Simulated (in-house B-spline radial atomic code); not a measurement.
# Lv⁸⁸⁺: excited configurations

Aim: the energies of several excited configurations of Lv⁸⁸⁺ above a reference configuration, each from its own self-consistent run.

Program: in-house B-spline radial atomic code version 1. Level of theory: Dirac-Hartree-Fock, average of configuration, Fermi nucleus, basis-set limit. These are calculated values, not measurements, unless marked.

## 1. The atom as given

```
element       : livermorium (Z = 116)
charge        : +88
electrons     : 28
configuration : [Ar] 3d10
Hamiltonian   : Dirac-Coulomb
nucleus       : Fermi, rms radius 6.123 fm
```

Outer shells as boxes (Hund's rule):

[Ar] 3d10
```
[Ar] core
3d [↑↓][↑↓][↑↓][↑↓][↑↓]
```

The configuration is taken from the isoelectronic series, and need not be the lowest at this charge.

The run's settings:

```ini
Z = 116
electrons = 28.0
configuration = [Ar] 3d10
hamiltonian = dirac
method = hf
spin_polarised = False
nucleus = fermi
rms_radius = 6.122588435307758
mass_number = 293
atomic_mass = 293.204583
speed_of_light = 137.035999084
```

The reference is known from an earlier run: -43535.796633 hartree in all. Up to eight levels, counted from the top:

| orbital | occupation | energy (eV) | <r> (bohr) |
| --- | --- | --- | --- |
| 2s1/2 | 2 | -51113.0 | 0.03738 |
| 2p1/2 | 2 | -50120.8 | 0.02861 |
| 2p3/2 | 4 | -36705.5 | 0.04263 |
| 3s1/2 | 2 | -18610.7 | 0.09830 |
| 3p1/2 | 2 | -18134.4 | 0.09032 |
| 3p3/2 | 4 | -14702.0 | 0.1133 |
| 3d3/2 | 4 | -13981.4 | 0.09628 |
| 3d5/2 | 6 | -13412.2 | 0.1024 |

## 2. [Ar] 3d9 6g1

Settings: those of step 1 with these lines changed.

```diff
@@ -2,3 +2,3 @@
 electrons = 28.0
-configuration = [Ar] 3d10
+configuration = [Ar] 3d9 6g1
 hamiltonian = dirac
```

Results of the run (chosen fields of its result record, rounded):

```text
status: converged
iterations: 7
energy [hartree]: {"total": -43145.7929589, "kinetic": 67632.7818649, "nuclear": -115303.326254, "coulomb": 4958.70647444, "exact_exchange": -433.95504463}
breit [hartree]: {"gaunt": 90.47309, "retardation": -8.365969, "frequency_dependence": -2.823759}
qed [hartree]: {"uehling": -40.04057, "wichmann_kroll": 2.571949}
recoil [hartree]: 0.04093878
orbitals [hartree, bohr; first row names the columns]:
  - ["name", "occ", "eps", "<r>"]
  - ["1s1/2", 2.0, -8068.2377, 0.0091488]
  - ["2s1/2", 2.0, -1886.5741, 0.037365]
  - ["2p1/2", 2.0, -1850.2331, 0.0286]
  - ["2p3/2", 4.0, -1356.9157, 0.042593]
  - ["3s1/2", 2.0, -689.77078, 0.098054]
  - ["3p1/2", 2.0, -672.47215, 0.090068]
  - ["3p3/2", 4.0, -545.51671, 0.11294]
  - ["3d3/2", 3.6, -519.96893, 0.095849]
  - ["3d5/2", 5.4, -498.84171, 0.10197]
  - ["6g7/2", 0.44444, -111.32761, 0.4852]
  - ["6g9/2", 0.55556, -110.92271, 0.48772]
sum_r [bohr^k]: {"-1": 995.272, "1": 2.530853, "2": 0.4864428}
energy_minus_base [hartree]: 390.003674
```

Wall time 0.48 s (1 thread, shared host).

energy_minus_base is the energy less that of the reference run.

## 3. [Ne] 3s2 3p5 3d10 5f1

Settings: those of step 2 with these lines changed.

```diff
@@ -2,3 +2,3 @@
 electrons = 28.0
-configuration = [Ar] 3d9 6g1
+configuration = [Ne] 3s2 3p5 3d10 5f1
 hamiltonian = dirac
```

From the record:

```text
status: converged
iterations: 7
energy [hartree]: {"total": -43117.0759282, "kinetic": 67412.3037059, "nuclear": -115085.538379, "coulomb": 4988.38234842, "exact_exchange": -432.223603902}
breit [hartree]: {"gaunt": 89.71745, "retardation": -8.286523, "frequency_dependence": -2.750275}
qed [hartree]: {"uehling": -39.94838, "wichmann_kroll": 2.564514}
recoil [hartree]: 0.04118113
orbitals [hartree, bohr; first row names the columns]:
  - ["name", "occ", "eps", "<r>"]
  - ["1s1/2", 2.0, -8069.065, 0.0091475]
  - ["2s1/2", 2.0, -1885.4749, 0.037356]
  - ["2p1/2", 2.0, -1849.3728, 0.028608]
  - ["2p3/2", 4.0, -1355.6211, 0.042622]
  - ["3s1/2", 2.0, -688.04658, 0.098086]
  - ["3p1/2", 1.6667, -671.27204, 0.090079]
  - ["3p3/2", 3.3333, -544.54552, 0.11294]
  - ["3d3/2", 4.0, -518.34651, 0.095927]
  - ["3d5/2", 6.0, -497.28542, 0.10204]
  - ["5f5/2", 0.42857, -164.30257, 0.33661]
  - ["5f7/2", 0.57143, -162.85847, 0.34072]
sum_r [bohr^k]: {"-1": 993.3923, "1": 2.378402, "2": 0.3489168}
energy_minus_base [hartree]: 418.720705
```

Wall time 0.48 s (1 thread, shared host).

## 4. [Ar] 3d9 6p1

Settings: those of step 3 with these lines changed.

```diff
@@ -2,3 +2,3 @@
 electrons = 28.0
-configuration = [Ne] 3s2 3p5 3d10 5f1
+configuration = [Ar] 3d9 6p1
 hamiltonian = dirac
```

From the record:

```text
status: converged
iterations: 7
energy [hartree]: {"total": -43160.2895062, "kinetic": 67668.5483757, "nuclear": -115354.154796, "coulomb": 4959.58610068, "exact_exchange": -434.269186445}
breit [hartree]: {"gaunt": 90.62358, "retardation": -8.389169, "frequency_dependence": -2.832232}
qed [hartree]: {"uehling": -40.04818, "wichmann_kroll": 2.572582}
recoil [hartree]: 0.04085134
orbitals [hartree, bohr; first row names the columns]:
  - ["name", "occ", "eps", "<r>"]
  - ["1s1/2", 2.0, -8067.891, 0.0091489]
  - ["2s1/2", 2.0, -1886.4349, 0.037367]
  - ["2p1/2", 2.0, -1850.0536, 0.028602]
  - ["2p3/2", 4.0, -1356.8113, 0.042596]
  - ["3s1/2", 2.0, -689.83602, 0.098066]
  - ["3p1/2", 2.0, -672.52282, 0.090079]
  - ["3p3/2", 4.0, -545.61046, 0.11295]
  - ["3d3/2", 3.6, -520.02492, 0.095868]
  - ["3d5/2", 5.4, -498.91096, 0.10198]
  - ["6p1/2", 0.33333, -133.65756, 0.48734]
  - ["6p3/2", 0.66667, -121.57083, 0.53709]
sum_r [bohr^k]: {"-1": 995.7103, "1": 2.565049, "2": 0.5245735}
energy_minus_base [hartree]: 375.507127
```

Run time: 0.39 s. Hardware: 1 thread, shared host.

## 5. Configuration [Ar] 3d9 5g1

Settings: those of step 4 with these lines changed.

```diff
@@ -2,3 +2,3 @@
 electrons = 28.0
-configuration = [Ar] 3d9 6p1
+configuration = [Ar] 3d9 5g1
 hamiltonian = dirac
```

From the record:

```text
status: converged
iterations: 7
energy [hartree]: {"total": -43194.4785013, "kinetic": 67681.8484922, "nuclear": -115430.729051, "coulomb": 4988.39259662, "exact_exchange": -433.990539591}
breit [hartree]: {"gaunt": 90.47484, "retardation": -8.366362, "frequency_dependence": -2.823662}
qed [hartree]: {"uehling": -40.04054, "wichmann_kroll": 2.571947}
recoil [hartree]: 0.04103042
orbitals [hartree, bohr; first row names the columns]:
  - ["name", "occ", "eps", "<r>"]
  - ["1s1/2", 2.0, -8067.1391, 0.0091488]
  - ["2s1/2", 2.0, -1885.4747, 0.037365]
  - ["2p1/2", 2.0, -1849.134, 0.0286]
  - ["2p3/2", 4.0, -1355.8161, 0.042593]
  - ["3s1/2", 2.0, -688.67139, 0.098055]
  - ["3p1/2", 2.0, -671.37258, 0.090069]
  - ["3p3/2", 4.0, -544.42094, 0.11294]
  - ["3d3/2", 3.6, -518.87099, 0.095852]
  - ["3d5/2", 5.4, -497.74458, 0.10197]
  - ["5g7/2", 0.44444, -160.17052, 0.30261]
  - ["5g9/2", 0.55556, -159.48254, 0.30486]
sum_r [bohr^k]: {"-1": 996.3703, "1": 2.34817, "2": 0.3203285}
energy_minus_base [hartree]: 341.318132
```

Wall time 0.49 s (1 thread, shared host).

Radial density 4πr²n(r) and radial functions P(r) = rR(r):

| r (bohr) | 4πr²n | 3d5/2 | 5g9/2 |
| --- | --- | --- | --- |
| 0.000918 | 85.25 | 0.0001 | 0.0000 |
| 0.00133 | 117.6 | 0.0004 | 0.0000 |
| 0.00193 | 154.7 | 0.0011 | 0.0000 |
| 0.00280 | 190.3 | 0.0031 | 0.0000 |
| 0.00406 | 214.1 | 0.0087 | 0.0000 |
| 0.00588 | 215.3 | 0.0235 | 0.0000 |
| 0.00852 | 194.2 | 0.0620 | 0.0000 |
| 0.0124 | 174.4 | 0.1586 | 0.0001 |
| 0.0179 | 189.4 | 0.3737 | 0.0003 |
| 0.0260 | 222.8 | 0.8183 | 0.0019 |
| 0.0377 | 205.5 | 1.5762 | 0.0091 |
| 0.0546 | 165.9 | 2.5436 | 0.0405 |
| 0.0792 | 187.8 | 3.2098 | 0.1575 |
| 0.115 | 150.1 | 2.8481 | 0.5074 |
| 0.167 | 42.26 | 1.5257 | 1.2417 |
| 0.241 | 6.619 | 0.4057 | 2.0168 |
| 0.350 | 3.336 | 0.0369 | 1.8240 |
| 0.508 | 0.4680 | 0.0007 | 0.6888 |
| 0.736 | 0.005355 | 0.0000 | 0.0741 |
| 1.07 | 1.444e-06 | 0.0000 | 0.0012 |

Clear maxima of the radial density (full grid of the record): 0.0049, 0.031, 0.079 bohr.

X-ray form factor of the spherical density:

| sinθ/λ (1/Å) | f (electrons) |
| --- | --- |
| 0 | 28.000 |
| 0.1 | 27.976 |
| 0.2 | 27.906 |
| 0.3 | 27.790 |
| 0.4 | 27.630 |
| 0.6 | 27.187 |
| 0.8 | 26.600 |
| 1 | 25.896 |
| 1.4 | 24.240 |
| 1.8 | 22.395 |
| 2.5 | 19.012 |
| 4 | 12.414 |
| 6 | 7.408 |

## 6. Configuration [Ne] 3s2 3p5 3d10 4d1

Settings: those of step 5 with these lines changed.

```diff
@@ -2,3 +2,3 @@
 electrons = 28.0
-configuration = [Ar] 3d9 5g1
+configuration = [Ne] 3s2 3p5 3d10 4d1
 hamiltonian = dirac
```

From the record:

```text
status: converged
iterations: 7
energy [hartree]: {"total": -43225.0421768, "kinetic": 67529.7000502, "nuclear": -115361.524988, "coulomb": 5039.90946549, "exact_exchange": -433.126704644}
breit [hartree]: {"gaunt": 89.96005, "retardation": -8.328091, "frequency_dependence": -2.752851}
qed [hartree]: {"uehling": -39.94474, "wichmann_kroll": 2.564289}
recoil [hartree]: 0.04116316
orbitals [hartree, bohr; first row names the columns]:
  - ["name", "occ", "eps", "<r>"]
  - ["1s1/2", 2.0, -8066.6603, 0.0091475]
  - ["2s1/2", 2.0, -1883.2393, 0.03736]
  - ["2p1/2", 2.0, -1847.0755, 0.028612]
  - ["2p3/2", 4.0, -1353.451, 0.042632]
  - ["3s1/2", 2.0, -686.36967, 0.09813]
  - ["3p1/2", 1.6667, -669.53733, 0.090125]
  - ["3p3/2", 3.3333, -542.96236, 0.11302]
  - ["3d3/2", 4.0, -516.66347, 0.096001]
  - ["3d5/2", 6.0, -495.64802, 0.10212]
  - ["4d3/2", 0.4, -276.21173, 0.20724]
  - ["4d5/2", 0.6, -268.28222, 0.21475]
sum_r [bohr^k]: {"-1": 995.7713, "1": 2.252473, "2": 0.2698491}
energy_minus_base [hartree]: 310.754457
```

Wall time 0.37 s (1 thread, shared host).

## 7. The excitation energies

| net move | configuration | energy above the reference (eV) | largest <r> (bohr) |
| --- | --- | --- | --- |
| 3p → 4d | [Ne] 3s2 3p5 3d10 4d1 | 8456.06 | 0.215 |
| 3d → 5g | [Ar] 3d9 5g1 | 9287.74 | 0.305 |
| 3d → 6p | [Ar] 3d9 6p1 | 10218.1 | 0.537 |
| 3d → 6g | [Ar] 3d9 6g1 | 10612.5 | 0.488 |
| 3p → 5f | [Ne] 3s2 3p5 3d10 5f1 | 11394.0 | 0.341 |

Quantum defects of the promoted electron, δ = n − ζ/√(−2ε) with ζ = 89 and ε its orbital energy in hartree:

| promotion | δ |
| --- | --- |
| 3p → 4d | 0.180 |
| 3d → 5g | 0.021 |
| 3d → 6p | 0.385 |
| 3d → 6g | 0.029 |
| 3p → 5f | 0.078 |

**Reading.** The energies run from 8456.06 eV (3p → 4d) to 11394.0 eV (3p → 5f). Of those tabulated, the defect is largest for 6p (0.38) and least for 5g (0.02); at this charge much of the defect is relativistic. These are averages over configurations, without correlation, not spectroscopic levels.
